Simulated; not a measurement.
# SrO (rocksalt type): maximally localised Wannier functions, part 2 of 3

Aim: build maximally localised Wannier functions for SrO (rocksalt type) from several sets of trial orbitals, and check spreads and centres, and how well the models interpolate the bands. The runs, in order: PBE, anion s p, 6×6×6; PBE, anion s p, 4×4×4; PBE, anion s p, 8×8×8; PBE, anion p, 6×6×6; PBE, cation s and anion p, disentangled, 6×6×6; r2SCAN, anion s p, 6×6×6; r2SCAN, cation s and anion p, disentangled, 6×6×6; r2SCAN, anion p, 6×6×6; HSE06, anion s p, 6×6×6; HSE06, cation s and anion p, disentangled, 6×6×6 (level, trial orbitals, Wannier mesh).

Plane waves, PAW. Earlier steps stand in the parts before.

### 5 PBE, anion p, 6×6×6

input.yaml reads:

```yaml
crystal:
  lattice:
    - [0.0, 2.5798923266, 2.5798923266]
    - [2.5798923266, 0.0, 2.5798923266]
    - [2.5798923266, 2.5798923266, 0.0]
  atoms:
    - { symbol: Sr, position: [0.0, 0.0, 0.0] }
    - { symbol: O, position: [0.5, 0.5, 0.5] }
kpoints:
  mp_grid: { grid: [6, 6, 6] }
  band_path:
    path:
      - [[0.0, 0.0, 0.0], [0.5, -3.258804149253e-34, 0.5], [0.625, 0.25, 0.625]]
      - [[0.375, 0.375, 0.75], [0.0, 0.0, 0.0], [0.5, 0.5, 0.5], [0.5, 0.25, 0.75], [0.5, -3.258804149253e-34, 0.5]]
    npoints: 10
hamiltonian:
  xc: pbe
scf:
  occupations: { method: fixed }
  n_extra_bands: 6
output:
  forces: false
  stress: false
  eigenvalues: true
  wannier:
    kmesh: [6, 6, 6]
    projections: [{ species: O, l: p, shell: 2 }]
    minimise: true
    write_hr: true
    conv_tol: 1.0e-08
    max_iter: 3000
```

Started as:

```sh
$ dft run input.yaml --threads 4 --pin off --max-ram 3686MiB --backend cpu --events-out ev --progress --plain --runs-dir out
```

Log, shortened:

```text
Warning: RAYON_NUM_THREADS=4 ignored (pool sized by the plan → 4); use --threads N
scf.n_extra_bands = 6 over 8 filled bands (N_el = 16.0): the run solves 14 bands
[...]
Pseudopotentials: kind: paw
Pseudopotential: Sr, paw, valence charge 10, recommended cutoff 420 eV (normal), Sr.paw
Pseudopotential: O, paw, valence charge 6, recommended cutoff 420 eV (normal), O.paw
Functional definition: PBE
[...]
Crystal: 2 atoms, lattice volume = 34.343 Å³
[...]
Free energy (F): -4114.624927 eV
[...]
E sigma→0 (E₀):  -4114.624927 eV
Fermi energy:    7.824628 eV
[...]
--- Band table (eV; the first three rows and the last of 16) ---
  k-point 0: bands = ["-24.5193", "-7.2255", "-6.1689", "-6.1689", "-6.1689", "7.8246", "7.8246", "7.8246", "11.7577", "14.0611", "14.0611", "14.0611", "16.2101", "16.2101"]
[...]
Wannier search: line search 1 of at most 3000: gauge-dependent spread (as the search counts it) 0.0164273 Å², largest recent change 1.2e-5 Å² and fall left 1.8e-10 Å² against conv_tol 1.0e-8 Å², 0 stops escaped
```

It took 0.75 s on 4 threads of Arm Neoverse V1, shared host; peak memory 0.27 GiB.

wannier.win names the bands that the functions span: 6-8 (counted from 1; 8 are filled).

The head of wannier.spreads.toml:

```toml
omega_i_ang2 = 3.9861997547080144
omega_d_ang2 = 0.000000000000000000000014311060487088564
omega_od_ang2 = 0.013984878564991867
omega_total_ang2 = 4.000184633273006
least_projectability = 0.8819301558238773
b_vectors_match_mmn = true
n_iter = 24
converged = true
rejected_fitted_steps = 1
```

The functions (centres in Å, on-site energies from the top of the filled bands):

```csv
n,x,y,z,spread (Å²),on-site (eV),nearest atoms,distance (Å)
1,2.580,2.580,2.580,1.333,-0.816,O2,0.00
2,2.580,2.580,2.580,1.333,-0.816,O2,0.00
3,2.580,2.580,2.580,1.333,-0.816,O2,0.00
```

The largest hoppings ⟨m, 0|H|n, R⟩, one of each Hermitian pair (signs follow the phases of the functions):

```csv
m,n,R,distance (Å),t (eV)
3,3,1 -1 -1,5.16,0.132
2,2,1 1 -1,5.16,0.132
1,1,1 1 -1,5.16,0.132
3,3,1 -1 1,5.16,0.132
1,1,1 -1 1,5.16,0.132
2,2,1 -1 -1,5.16,0.132
2,1,1 1 -1,5.16,-0.101
1,2,1 1 -1,5.16,-0.101
```

Interpolated bands at the corners of the path, eV from the top of the filled bands:

```csv
point,e1,e2,e3
Γ,0.00,0.00,0.00
X,-0.42,-0.09,-0.09
U,-0.93,-0.55,-0.46
K,-0.93,-0.55,-0.46
Γ,0.00,0.00,0.00
L,-2.12,-1.09,-1.09
W,-1.09,-0.43,-0.43
X,-0.42,-0.09,-0.09
```

Along the path each interpolated band stays within 0.01, 0.00, 0.01 eV of the nearest computed level, from the lowest band up.

### 6 PBE, cation s and anion p, disentangled, 6×6×6

input.yaml, as its differences from that of step 5:

```diff
@@ -26,3 +26,3 @@
     kmesh: [6, 6, 6]
-    projections: [{ species: O, l: p, shell: 2 }]
+    projections: [{ species: Sr, l: s, shell: 5 }, { species: O, l: p, shell: 2 }]
     minimise: true
@@ -31 +31,2 @@
     max_iter: 3000
+    disentanglement: { window: [-2.18, 23.14], frozen_window: [0.82, 11.94] }
```

Started as:

```sh
$ dft run input.yaml --threads 4 --pin off --max-ram 3686MiB --backend cpu --events-out ev --progress --plain --runs-dir out
```

Log:

```text
Warning: RAYON_NUM_THREADS=4 ignored (pool sized by the plan → 4); use --threads N
scf.n_extra_bands = 6 over 8 filled bands (N_el = 16.0): the run solves 14 bands
[... 9 set-up lines as earlier in the session ...]
Crystal: 2 atoms, lattice volume = 34.343 Å³
Basis set: ecut = 420 eV, 645 PW (Γ)
Bands: 14, of which v1, the nominal top of the filled ones, is band 8 counted from 1 (7 counted from 0)
[... 2 set-up lines as earlier in the session ...]
k-points: 16 of 216
[... 8 set-up lines as earlier in the session ...]
SCF iter   1: F=—  HF=-4114.624426 eV  |F-HF|=—  |Δ(HF+E_count)|=         —  Δρ=4.48e-4  dr2=2.37e-5  ethr=1.77e-3  ⟨swp⟩=5.9  Hψ=1314  notcnv=0  defer=62
preconditioner: auto → none  [insulator: Δε(μ)=3.308 eV  Ē_g=17.373 eV  n_scr=8 (ndim 8)  ℏωp=23.7 eV  f_vac=0.000  ε∞_Penn≈2.9]
SCF iter   2: F=—  HF=-4114.624916 eV  |F-HF|=—  |Δ(HF+E_count)|=   4.90e-4  Δρ=8.32e-4  dr2=2.39e-4  ethr=1.48e-7  ⟨swp⟩=3.2  Hψ=605  notcnv=0  defer=62
SCF iter   3: F=—  HF=-4114.624889 eV  |F-HF|=—  |Δ(HF+E_count)|=   2.66e-5  Δρ=3.66e-4  dr2=4.49e-5  ethr=1.48e-7  ⟨swp⟩=2.0  Hψ=275  notcnv=0  defer=62
SCF iter   4: F=—  HF=-4114.624928 eV  |F-HF|=—  |Δ(HF+E_count)|=   3.92e-5  Δρ=1.79e-4  dr2=1.08e-5  ethr=1.48e-7  ⟨swp⟩=2.4  Hψ=318  notcnv=0  defer=62
SCF iter   5: F=—  HF=-4114.624927 eV  |F-HF|=—  |Δ(HF+E_count)|=   1.07e-6  Δρ=9.66e-5  dr2=3.28e-6  ethr=6.72e-8  ⟨swp⟩=1.0  Hψ=195  notcnv=0  defer=62
SCF iter   6: F=—  HF=-4114.624927 eV  |F-HF|=—  |Δ(HF+E_count)|=   5.81e-7  Δρ=4.03e-5  dr2=5.58e-7  ethr=2.05e-8  ⟨swp⟩=1.2  Hψ=198  notcnv=0  defer=62
SCF iter   7: F=-4114.624927 eV  HF=-4114.624927 eV  |F-HF|=7.95e-8  |Δ(HF+E_count)|=   8.84e-8  Δρ=1.63e-5  dr2=9.33e-8  ethr=6.25e-10  ⟨swp⟩=8.8  Hψ=1267  notcnv=0
SCF 1 converged in 7 iterations: F = -4114.624927 eV  dr2 = 9.33e-8
NSCF: frozen V_eff on 62 k-points
NSCF: frozen V_eff on 19 k-points
the Wannier pass solved 19 of the 216 points of its mesh, and has the states at the others by symmetry: states obtained by the crystal's operations at points that were solved too leave a residual of 2.40e-13 eV (read by the count's bands and the next), within 4.17e-6 eV
NSCF: frozen V_eff on 19 k-points
the Wannier pass solved 19 of the 216 points of its mesh, and has the states at the others by symmetry: states obtained by the crystal's operations at points that were solved too leave a residual of 2.61e-13 eV (read by the count's bands and the next), within 4.17e-6 eV
NSCF: frozen V_eff on 19 k-points
the Wannier pass solved 19 of the 216 points of its mesh, and has the states at the others by symmetry: states obtained by the crystal's operations at points that were solved too leave a residual of 5.27e-13 eV (read by the count's bands and the next), within 4.17e-6 eV
SCF converged after 7 iterations
Free energy (F): -4114.624927 eV
Harris-Foulkes:  -4114.624927 eV  (|F-HF|=7.95e-8)
Internal energy: -4114.624927 eV  (E = F + TS)
E sigma→0 (E₀):  -4114.624927 eV
Fermi energy:    7.824628 eV
--- Per-component energies (eV) ---
  E_band       = -59.926746
  E_kinetic    = 422.884350
  E_local      = -868.931140  (includes V_loc(G=0)·N_el)
  E_nonlocal   = 250.149923
  E_hartree    = 235.498671
  E_xc         = -249.354875
  E_vxc        = -259.139499  (∫ρ·V_xc dr)
  E_paw        = -2852.331798  (= ΣΔE_a)
  E_vpaw       = -75.884191  (= ΣTr[D̂ρ^β])
  E_aug_tail   = 0.002405  (compensation charges beyond the density's cutoff)
  E_ewald      = -1052.542463
  E_smearing   = -0.000000  (= −TS)
  E_closure    = 0.000000  (closes the sum)
  Σ components = -4114.624927   (vs F -4114.624927, Δ=0.00e0)
--- Band table (eV; the first three rows and the last of 16) ---
  k-point 0: bands = ["-24.5193", "-7.2255", "-6.1689", "-6.1689", "-6.1689", "7.8246", "7.8246", "7.8246", "11.7577", "14.0611", "14.0611", "14.0611", "16.2101", "16.2101"]
  k-point 1: bands = ["-24.4867", "-7.7728", "-6.1892", "-6.1892", "-5.7036", "7.1159", "7.5106", "7.5106", "12.9005", "13.8453", "14.5829", "14.5829", "16.8891", "16.8891"]
  k-point 2: bands = ["-24.4205", "-8.4460", "-6.2290", "-6.2290", "-5.1952", "6.1116", "6.9714", "6.9714", "14.0081", "15.0225", "15.8533", "15.8533", "18.4200", "18.4200"]
  k-point 15: bands = ["-24.3473", "-7.7687", "-6.9628", "-6.6754", "-5.7771", "6.9668", "7.3756", "7.4985", "12.4924", "15.3730", "16.2485", "18.7903", "18.9017", "20.6722"]
Wannier search: line search 1 of at most 3000: gauge-dependent spread (as the search counts it) 0.1612889 Å², largest recent change 1.2e-1 Å² and fall left 1.4e-4 Å² against conv_tol 1.0e-8 Å², 0 stops escaped
```

Wall time 1.9 s (4 threads of Arm Neoverse V1, shared host); peak memory 0.32 GiB.

The windows are typed on the program's own energy scale, on which the last band filled by count tops at 7.82 eV.

The head of wannier.spreads.toml:

```toml
omega_i_ang2 = 7.611013717070463
omega_d_ang2 = 0.01718065903032181
omega_od_ang2 = 0.13637762353047156
omega_total_ang2 = 7.764571999631257
least_projectability = -5.758468788613635e-17
b_vectors_match_mmn = true
n_iter = 28
converged = true
rejected_fitted_steps = 1
dis_converged = true
dis_n_iter = 40
dis_n_moved = 1
dis_level_miss = 0.013205656072208066
```

The functions (centres in Å, on-site energies from the top of the filled bands):

```csv
n,x,y,z,spread (Å²),on-site (eV),nearest atoms,distance (Å)
1,-1.290,-1.290,-1.290,4.033,5.251,8 atoms,2.23
2,2.596,2.596,2.548,1.244,-0.596,O2,0.04
3,2.548,2.596,2.596,1.244,-0.596,O2,0.04
4,2.596,2.548,2.596,1.244,-0.596,O2,0.04
```

The largest hoppings ⟨m, 0|H|n, R⟩, one of each Hermitian pair (moduli):

```csv
m,n,R,distance (Å),|t| (eV)
2,1,1 1 0,2.27,0.957
3,1,0 1 1,2.27,0.957
4,1,1 0 1,2.27,0.957
4,1,1 1 1,2.23,0.571
3,1,1 1 1,2.23,0.571
2,1,1 1 1,2.23,0.571
1,1,1 -1 -1,5.16,0.269
1,1,1 1 -1,5.16,0.269
1,1,1 -1 1,5.16,0.269
3,1,1 0 1,2.22,0.189
2,1,1 0 1,2.22,0.190
2,1,0 1 1,2.22,0.189
4,1,0 1 1,2.22,0.189
3,1,1 1 0,2.22,0.189
```

Interpolated bands at the corners of the path, eV from the top of the filled bands:

```csv
point,e1,e2,e3,e4
Γ,0.00,0.00,0.00,3.93
X,-0.42,-0.09,-0.09,3.32
U,-0.95,-0.55,-0.46,5.28
K,-0.95,-0.55,-0.46,5.28
Γ,0.00,0.00,0.00,3.93
L,-2.12,-1.09,-1.09,7.30
W,-1.07,-0.45,-0.43,6.32
X,-0.42,-0.09,-0.09,3.32
```

Along the path each interpolated band stays within 0.03, 0.02, 0.03, 0.76 eV of the nearest computed level, from the lowest band up; bands outside the frozen window needn't match, and between the mesh's points a coarse mesh lets the others stray too.

The least projectability is 0.00: some state is hardly reached by the trial orbitals.

### 7 r2SCAN, anion s p, 6×6×6

input.yaml, as its differences from that of step 6:

```diff
@@ -16,3 +16,3 @@
 hamiltonian:
-  xc: pbe
+  xc: r2scan
 scf:
@@ -26,3 +26,3 @@
     kmesh: [6, 6, 6]
-    projections: [{ species: Sr, l: s, shell: 5 }, { species: O, l: p, shell: 2 }]
+    projections: [{ species: O, l: s, shell: 2 }, { species: O, l: p, shell: 2 }]
     minimise: true
@@ -31,2 +31,5 @@
     max_iter: 3000
-    disentanglement: { window: [-2.18, 23.14], frozen_window: [0.82, 11.94] }
+  write_density: true
+  write_potential: true
+  elf: true
+  volumetric_format: npy
```

Started as:

```sh
$ dft run input.yaml --threads 4 --pin off --max-ram 3686MiB --backend cpu --events-out ev --progress --plain --runs-dir out
```

Log, shortened:

```text
Warning: RAYON_NUM_THREADS=4 ignored (pool sized by the plan → 4); use --threads N
scf.n_extra_bands = 6 over 8 filled bands (N_el = 16.0): the run solves 14 bands
[...]
[... 1 set-up line as earlier in the session ...]
Pseudopotential: Sr, paw, valence charge 10, recommended cutoff 500 eV (meta_gga), Sr.paw
Pseudopotential: O, paw, valence charge 6, recommended cutoff 500 eV (meta_gga), O.paw
Functional definition: r2SCAN
[...]
Crystal: 2 atoms, lattice volume = 34.343 Å³
[...]
SCF converged after 7 iterations
Free energy (F): -4127.055255 eV
[...]
E sigma→0 (E₀):  -4127.055255 eV
Fermi energy:    7.495361 eV
[...]
--- Band table (eV; the first three rows and the last of 16) ---
  k-point 0: bands = ["-25.8805", "-8.4988", "-6.9117", "-6.9117", "-6.9117", "7.4954", "7.4954", "7.4954", "12.0850", "14.3103", "14.3103", "14.3103", "16.6279", "16.6279"]
[...]
Wannier search: line search 1 of at most 3000: gauge-dependent spread (as the search counts it) 0.3993278 Å², largest recent change 1.7e-2 Å² and fall left 3.5e-6 Å² against conv_tol 1.0e-8 Å², 0 stops escaped
```

Run time: 1.5 s. Hardware: 4 threads of Arm Neoverse V1, shared host; peak memory 0.34 GiB.

wannier.win names the bands that the functions span: 2, 6-8 (counted from 1; 8 are filled).

The head of wannier.spreads.toml:

```toml
omega_i_ang2 = 5.993898024575671
omega_d_ang2 = 0.0025497009021105354
omega_od_ang2 = 0.24012560531227484
omega_total_ang2 = 6.236573330790057
least_projectability = 0.5103887272479348
b_vectors_match_mmn = true
n_iter = 30
converged = true
rejected_fitted_steps = 2
```

The functions (centres in Å, on-site energies from the top of the filled bands):

```csv
n,x,y,z,spread (Å²),on-site (eV),nearest atoms,distance (Å)
1,2.450,2.710,2.710,1.559,-4.793,O2,0.23
2,2.710,2.450,2.710,1.559,-4.793,O2,0.23
3,2.450,2.450,2.450,1.559,-4.793,O2,0.23
4,2.710,2.710,2.450,1.559,-4.793,O2,0.23
```

Along the path each interpolated band stays within 0.03, 0.01, 0.01, 0.01 eV of the nearest computed level, from the lowest band up.

(Part 2 of 3 ends here.)
